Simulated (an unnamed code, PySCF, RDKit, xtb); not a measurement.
# C5H8O2: ranking a sample of isomers, part 2 of 3

Which of a sample of isomers of C5H8O2 is the most stable in the gas at 298.15 K, and what are its properties? The sample is small against all isomers, and the most stable one of this formula need not be in it.

xtb, the unnamed code and PySCF; isolated molecules. The steps go on from the part before.

## 6. Ranking at PBE0-D3(BJ)/def2-SVP

```
label     spin  r2SCAN-D4/def2-SVP (kcal/mol)  PBE0-D3(BJ)/def2-SVP, relaxed (kcal/mol)  time
c008c  singlet                            0.0                                       0.0  25 s
c424a  singlet                            1.3                                       0.4  36 s
c797b  singlet                            0.8                                       1.1  33 s
```

c008c: Bond lengths: C1–C2 1.333 Å, C2–C3 1.487 Å, C3–C5 1.553 Å, C4–C5 1.535 Å, C3–O6 1.425 Å, C4–O6 1.423 Å, C5–O7 1.382 Å, C1–H8 1.093 Å, C1–H9 1.092 Å, C2–H10 1.097 Å, C3–H11 1.112 Å, C4–H12 1.103 Å, C4–H13 1.109 Å, C5–H14 1.100 Å, O7–H15 0.964 Å. Some angles: C1–C2–C3 123.7°, C2–C3–C5 118.9°, C2–C3–O6 114.5°, C5–C3–O6 90.8°, C3–C5–C4 83.5°, C3–C5–O7 120.1°, C4–C5–O7 120.3°, C5–C4–O6 91.6°, C3–O6–C4 92.5°, C1–C2–H10 121.0°.

c424a: Bond lengths: C1–C2 1.337 Å, C2–C3 1.497 Å, C3–C5 1.560 Å, C4–C5 1.536 Å, C3–O6 1.427 Å, C4–O6 1.425 Å, C5–O7 1.378 Å, C1–H8 1.095 Å, C1–H9 1.093 Å, C2–H10 1.097 Å, C3–H11 1.105 Å, C4–H12 1.108 Å, C4–H13 1.103 Å, C5–H14 1.100 Å, O7–H15 0.967 Å. Some angles: C1–C2–C3 125.0°, C2–C3–C5 115.3°, C2–C3–O6 112.4°, C5–C3–O6 90.4°, C3–C5–C4 83.4°, C3–C5–O7 120.3°, C4–C5–O7 120.7°, C5–C4–O6 91.5°, C3–O6–C4 92.4°, C1–C2–H10 120.6°.

c797b: Bond lengths: C1–C2 1.333 Å, C2–C3 1.498 Å, C3–C4 1.550 Å, C3–C5 1.541 Å, C3–O6 1.391 Å, C4–O7 1.422 Å, C5–O7 1.423 Å, C1–H8 1.094 Å, C1–H9 1.092 Å, C2–H10 1.096 Å, O6–H11 0.965 Å, C4–H12 1.103 Å, C4–H13 1.106 Å, C5–H14 1.102 Å, C5–H15 1.105 Å. Some angles: C1–C2–C3 124.5°, C2–C3–C4 113.5°, C2–C3–C5 113.6°, C2–C3–O6 113.7°, C4–C3–C5 82.5°, C4–C3–O6 117.2°, C5–C3–O6 112.7°, C3–C4–O7 91.6°, C3–C5–O7 92.0°, C4–O7–C5 91.6°.

## 7. Harmonic analysis of the finalists

The lowest few go on as finalists. In this search the thermal terms come from GFN2-xTB at its own nearest minimum. The first, c008c:

start.xyz

```xyz
15
c008c
C      0.817213    -1.308013    -0.910915
C      0.184770    -0.267726    -0.368819
C     -0.891699     0.493023    -1.057109
C     -1.203178     1.250327    -2.943949
C     -0.548947     1.865228    -1.698713
O     -1.264221    -0.031536    -2.328937
O     -1.050175     3.030516    -1.150568
H      0.537304    -1.663203    -1.906197
H      1.613210    -1.833071    -0.377771
H      0.448246     0.093548     0.632474
H     -1.772574     0.595407    -0.385912
H     -0.625422     1.245146    -3.882966
H     -2.208325     1.671259    -3.148253
H      0.536910     1.999689    -1.808478
H     -2.005499     2.938586    -1.057296
```

On the command line:

```console
$ xtb start.xyz --gfn 2 --ohess tight
```

Standard output, cut to the lines that bear on the results:

```text
[...]
         ::                     SUMMARY                     ::
         :::::::::::::::::::::::::::::::::::::::::::::::::::::
         :: total energy             -22.852219182670 Eh    ::
         :: gradient norm              0.000221668629 Eh/a0 ::
         :: HOMO-LUMO gap              5.125585002834 eV    ::
         ::.................................................::
         :: SCC energy               -23.103534738408 Eh    ::
         :: -> isotropic ES            0.043031936160 Eh    ::
         :: -> anisotropic ES          0.002671105410 Eh    ::
         :: -> anisotropic XC          0.003886188664 Eh    ::
         :: -> dispersion             -0.009037913592 Eh    ::
         :: repulsion energy           0.251315555738 Eh    ::
         :: add. restraining           0.000000000000 Eh    ::
         :: total charge              -0.000000000000 e     ::
         :::::::::::::::::::::::::::::::::::::::::::::::::::::
[...]
          | TOTAL ENERGY              -22.852219182670 Eh   |
          | TOTAL ENTHALPY            -22.723583981531 Eh   |
          | TOTAL FREE ENERGY         -22.763497730360 Eh   |
          | GRADIENT NORM               0.000221674770 Eh/α |
[...]
```

## 8. Zero-point energy and free-energy terms

As xtb prints them, at 298.15 K, with its own treatment of low modes:

```
label                SMILES     spin  lowest mode (cm⁻¹)  zero-point (kcal/mol)  G − E (kcal/mol)
c008c   C=C[C@@H]1OC[C@H]1O  singlet                  72                   75.5              55.7
c424a  C=C[C@@H]1OC[C@@H]1O  singlet                  69                   75.5              55.6
c797b          C=CC1(O)COC1  singlet                  73                   75.4              55.7
```

## 9. The final energy

Each finalist gets a single point at CCSD(T)/def2-SVP + MP2/def2-TZVPP - MP2/def2-SVP.

c008c, CCSD(T)/def2-SVP:

input.yaml

```yaml
crystal:
  periodic: [false, false, false]
  atoms:
    - {symbol: C, position_ang: [0.817213, -1.308013, -0.910915]}
    - {symbol: C, position_ang: [0.184770, -0.267726, -0.368819]}
    - {symbol: C, position_ang: [-0.891699, 0.493023, -1.057109]}
    - {symbol: C, position_ang: [-1.203178, 1.250327, -2.943949]}
    - {symbol: C, position_ang: [-0.548947, 1.865228, -1.698713]}
    - {symbol: O, position_ang: [-1.264221, -0.031536, -2.328937]}
    - {symbol: O, position_ang: [-1.050175, 3.030516, -1.150568]}
    - {symbol: H, position_ang: [0.537304, -1.663203, -1.906197]}
    - {symbol: H, position_ang: [1.613210, -1.833071, -0.377771]}
    - {symbol: H, position_ang: [0.448246, 0.093548, 0.632474]}
    - {symbol: H, position_ang: [-1.772574, 0.595407, -0.385912]}
    - {symbol: H, position_ang: [-0.625422, 1.245146, -3.882966]}
    - {symbol: H, position_ang: [-2.208325, 1.671259, -3.148253]}
    - {symbol: H, position_ang: [0.536910, 1.999689, -1.808478]}
    - {symbol: H, position_ang: [-2.005499, 2.938586, -1.057296]}
basis:
  gaussian:
    orbitals: def2-SVP
correlation:
  method: ccsd_t
  frozen_orbitals: {O: 1, C: 1, H: 0}
```

On the command line:

```console
$ dft run input.yaml --threads 2 --pin off --max-ram 5220MiB --events-out events.jsonl --progress --plain --runs-dir runs
```

Standard output, cut to the lines that bear on the results:

```text
Warning: RAYON_NUM_THREADS=2 ignored (pool sized by the plan → 2); use --threads N
Functional definition: HF
  name "HF"
[...]
1403 factors; integrals over basis functions are off by at most 1.4e-3 eV
[...]
mean field -9344.08374279 eV, -343.3887439001 hartree, gradient 1.8e-6 eV, S^2 0.000000; 0 other end points of the search recorded, 0 dependent functions left out
7 core orbitals not correlated: weight in the atoms' cores, before any rotation towards them, 1.000 or more for the frozen orbitals, at most 0.000 for the correlated occupied ones
reference -9344.08374279 eV, -343.3887439001 hartree; 20, 20 occupied and 111, 111 virtual orbitals, 1403 factors
second order -28.24953336 eV of doubles, -0.00000000 eV of singles
cycle   1  -28.98363668 eV  change   -7.3e-1 eV  update   1.1e-1
[...]
cycle   9  -29.88010870 eV  change    4.8e-6 eV  update   2.6e-5
perturbative correction -0.95194011 eV, -0.0349831537 hartree
Total energy: -9374.91579160 eV, -344.5218007953 hartree
```

It took 15 s on 2 threads of Intel Xeon 6975P-C (Granite Rapids), shared host; peak memory 1.2 GiB.

## 10. c008c at MP2/def2-TZVPP

Changes to input.yaml since step 9:

```diff
@@ -20,5 +20,5 @@
   gaussian:
-    orbitals: def2-SVP
+    orbitals: def2-TZVPP
 correlation:
-  method: ccsd_t
+  method: mp2
   frozen_orbitals: {O: 1, C: 1, H: 0}
```

On the command line:

```console
$ dft run input.yaml --threads 2 --pin off --max-ram 5220MiB --events-out events.jsonl --progress --plain --runs-dir runs
```

Standard output, cut to the lines that bear on the results:

```text
Warning: RAYON_NUM_THREADS=2 ignored (pool sized by the plan → 2); use --threads N
Functional definition: HF
  name "HF"
[...]
1996 factors; integrals over basis functions are off by at most 1.0e-3 eV
[...]
mean field -9354.94481333 eV, -343.7878808806 hartree, gradient 2.1e-6 eV, S^2 0.000000; 0 other end points of the search recorded, 0 dependent functions left out
7 core orbitals not correlated: weight in the atoms' cores, before any rotation towards them, 1.000 or more for the frozen orbitals, at most 0.000 for the correlated occupied ones
reference -9354.94481333 eV, -343.7878808806 hartree; 20, 20 occupied and 302, 302 virtual orbitals, 1996 factors
second order -35.11759727 eV of doubles, -0.00000000 eV of singles
Total energy: -9390.06241060 eV, -345.0784287767 hartree
```

It took 8.4 s on 2 threads of Intel Xeon 6975P-C (Granite Rapids), shared host; peak memory 1.1 GiB.

## 11. c424a at CCSD(T)/def2-SVP

input.yaml

```yaml
crystal:
  periodic: [false, false, false]
  atoms:
    - {symbol: C, position_ang: [-1.159368, -2.105235, 0.527558]}
    - {symbol: C, position_ang: [-0.139161, -1.288545, 0.808153]}
    - {symbol: C, position_ang: [0.244939, -0.085941, 0.002974]}
    - {symbol: C, position_ang: [0.068110, 1.746719, 0.926148]}
    - {symbol: C, position_ang: [-0.839753, 1.031655, -0.086250]}
    - {symbol: O, position_ang: [1.108997, 0.794776, 0.720563]}
    - {symbol: O, position_ang: [-2.153215, 0.752641, 0.221263]}
    - {symbol: H, position_ang: [-1.795453, -1.951188, -0.349775]}
    - {symbol: H, position_ang: [-1.381140, -2.970280, 1.157835]}
    - {symbol: H, position_ang: [0.487724, -1.462055, 1.691175]}
    - {symbol: H, position_ang: [0.688288, -0.389673, -0.962581]}
    - {symbol: H, position_ang: [-0.338475, 1.718521, 1.956016]}
    - {symbol: H, position_ang: [0.383817, 2.777542, 0.694880]}
    - {symbol: H, position_ang: [-0.828750, 1.523165, -1.069915]}
    - {symbol: H, position_ang: [-2.159866, 0.112092, 0.945760]}
basis:
  gaussian:
    orbitals: def2-SVP
correlation:
  method: ccsd_t
  frozen_orbitals: {O: 1, C: 1, H: 0}
magnetization:
  spin_polarized: false
  initial_magnetization: 0
```

On the command line:

```console
$ dft run input.yaml --threads 2 --pin off --max-ram 5220MiB --events-out events.jsonl --progress --plain --runs-dir runs
```

Standard output, cut to the lines that bear on the results:

```text
Warning: RAYON_NUM_THREADS=2 ignored (pool sized by the plan → 2); use --threads N
Functional definition: HF
  name "HF"
[...]
1405 factors; integrals over basis functions are off by at most 1.4e-3 eV
[...]
mean field -9344.00320199 eV, -343.3857840801 hartree, gradient 1.5e-6 eV, S^2 0.000000; 0 other end points of the search recorded, 0 dependent functions left out
7 core orbitals not correlated: weight in the atoms' cores, before any rotation towards them, 1.000 or more for the frozen orbitals, at most 0.000 for the correlated occupied ones
reference -9344.00320199 eV, -343.3857840801 hartree; 20, 20 occupied and 111, 111 virtual orbitals, 1405 factors
second order -28.30435453 eV of doubles, -0.00000000 eV of singles
cycle   1  -29.02226431 eV  change   -7.2e-1 eV  update   1.1e-1
[...]
cycle   9  -29.92185916 eV  change   -2.7e-6 eV  update   3.1e-5
perturbative correction -0.96152919 eV, -0.0353355458 hartree
Total energy: -9374.88659033 eV, -344.5207276683 hartree
```

Run time: 16 s. Hardware: 2 threads of Intel Xeon 6975P-C (Granite Rapids), shared host; peak memory 1.2 GiB.

## 12. Putting it together

Energies in kcal/mol from c008c; G adds the thermal terms to the CCSD(T)/def2-SVP + MP2/def2-TZVPP - MP2/def2-SVP energy. The columns left of the relaxed level are at the tight-binding geometries.

```
label                SMILES     spin  GFN2-xTB  HF/STO-3G  r2SCAN-D4/def2-SVP  PBE0-D3(BJ)/def2-SVP  HF/def2-SVP  MP2/def2-SVP  CCSD(T)/def2-SVP + MP2/def2-TZVPP - MP2/def2-SVP    G  share at equilibrium     T1
c008c   C=C[C@@H]1OC[C@H]1O  singlet       0.0        0.0                 0.0                   0.0          0.0           0.0                                               0.0  0.0                63.6 %  0.011
c797b          C=CC1(O)COC1  singlet       1.6        1.4                 0.8                   1.1          1.4           0.4                                               0.6  0.6                22.2 %  0.011
c424a  C=C[C@@H]1OC[C@@H]1O  singlet       0.7        1.6                 1.3                   0.4          1.9           0.6                                               1.0  0.9                14.1 %  0.011
```

Lowest found: c008c, `C=C[C@@H]1OC[C@H]1O`, a singlet. Bond lengths: C1–C2 1.333 Å, C2–C3 1.487 Å, C3–C5 1.553 Å, C4–C5 1.535 Å, C3–O6 1.425 Å, C4–O6 1.423 Å, C5–O7 1.382 Å, C1–H8 1.093 Å, C1–H9 1.092 Å, C2–H10 1.097 Å, C3–H11 1.112 Å, C4–H12 1.103 Å, C4–H13 1.109 Å, C5–H14 1.100 Å, O7–H15 0.964 Å. Some angles: C1–C2–C3 123.7°, C2–C3–C5 118.9°, C2–C3–O6 114.5°, C5–C3–O6 90.8°, C3–C5–C4 83.5°, C3–C5–O7 120.1°, C4–C5–O7 120.3°, C5–C4–O6 91.6°, C3–O6–C4 92.5°, C1–C2–H10 121.0°.

```xyz
15

C     0.8172   -1.3080   -0.9109
C     0.1848   -0.2677   -0.3688
C    -0.8917    0.4930   -1.0571
C    -1.2032    1.2503   -2.9439
C    -0.5489    1.8652   -1.6987
O    -1.2642   -0.0315   -2.3289
O    -1.0502    3.0305   -1.1506
H     0.5373   -1.6632   -1.9062
H     1.6132   -1.8331   -0.3778
H     0.4482    0.0935    0.6325
H    -1.7726    0.5954   -0.3859
H    -0.6254    1.2451   -3.8830
H    -2.2083    1.6713   -3.1483
H     0.5369    1.9997   -1.8085
H    -2.0055    2.9386   -1.0573
```

## 13. Density, orbitals and dipole (PBE0/def2-SVPD)

input.yaml

```yaml
crystal:
  periodic: [false, false, false]
  atoms:
    - {symbol: C, position_ang: [0.817213, -1.308013, -0.910915]}
    - {symbol: C, position_ang: [0.184770, -0.267726, -0.368819]}
    - {symbol: C, position_ang: [-0.891699, 0.493023, -1.057109]}
    - {symbol: C, position_ang: [-1.203178, 1.250327, -2.943949]}
    - {symbol: C, position_ang: [-0.548947, 1.865228, -1.698713]}
    - {symbol: O, position_ang: [-1.264221, -0.031536, -2.328937]}
    - {symbol: O, position_ang: [-1.050175, 3.030516, -1.150568]}
    - {symbol: H, position_ang: [0.537304, -1.663203, -1.906197]}
    - {symbol: H, position_ang: [1.613210, -1.833071, -0.377771]}
    - {symbol: H, position_ang: [0.448246, 0.093548, 0.632474]}
    - {symbol: H, position_ang: [-1.772574, 0.595407, -0.385912]}
    - {symbol: H, position_ang: [-0.625422, 1.245146, -3.882966]}
    - {symbol: H, position_ang: [-2.208325, 1.671259, -3.148253]}
    - {symbol: H, position_ang: [0.536910, 1.999689, -1.808478]}
    - {symbol: H, position_ang: [-2.005499, 2.938586, -1.057296]}
basis:
  gaussian:
    orbitals: def2-SVPD
hamiltonian:
  xc: pbe0
output:
  forces: true
  orbitals: {seedname: orbitals}
```

On the command line:

```console
$ dft run input.yaml --threads 2 --pin off --max-ram 5220MiB --events-out events.jsonl --progress --plain --runs-dir runs
```

Standard output, cut to the lines that bear on the results:

```text
Warning: RAYON_NUM_THREADS=2 ignored (pool sized by the plan → 2); use --threads N
Functional definition: PBE0
  name "PBE0"
[...]
1727 factors; their error is unknown
[...]
mean field -9390.69094974 eV, -345.1015271641 hartree, gradient 5.2e-5 eV, S^2 0.000000; 0 other end points of the search recorded, 0 dependent functions left out
[...]
reference -9390.69098830 eV, -345.1015285809 hartree; 27, 27 occupied and 183, 183 virtual orbitals, 1727 factors
[...]
Atom 10 at    -1.772574     0.595407    -0.385912 Å, force     0.027802    -0.034178    -0.071084 eV/Å
Atom 11 at    -0.625422     1.245146    -3.882966 Å, force    -0.029099    -0.020896     0.079267 eV/Å
Atom 12 at    -2.208325     1.671259    -3.148253 Å, force     0.047393    -0.077259     0.031322 eV/Å
Atom 13 at     0.536910     1.999689    -1.808478 Å, force    -0.086112     0.014095     0.011320 eV/Å
Atom 14 at    -2.005499     2.938586    -1.057296 Å, force     0.076871     0.127709     0.034289 eV/Å
Dipole moment:    -0.104897     0.102587     0.024510 e Å
```

Wall time 4.8 s (2 threads of Intel Xeon 6975P-C (Granite Rapids), shared host); peak memory 0.65 GiB.

(Part 2 of 3 ends here.)
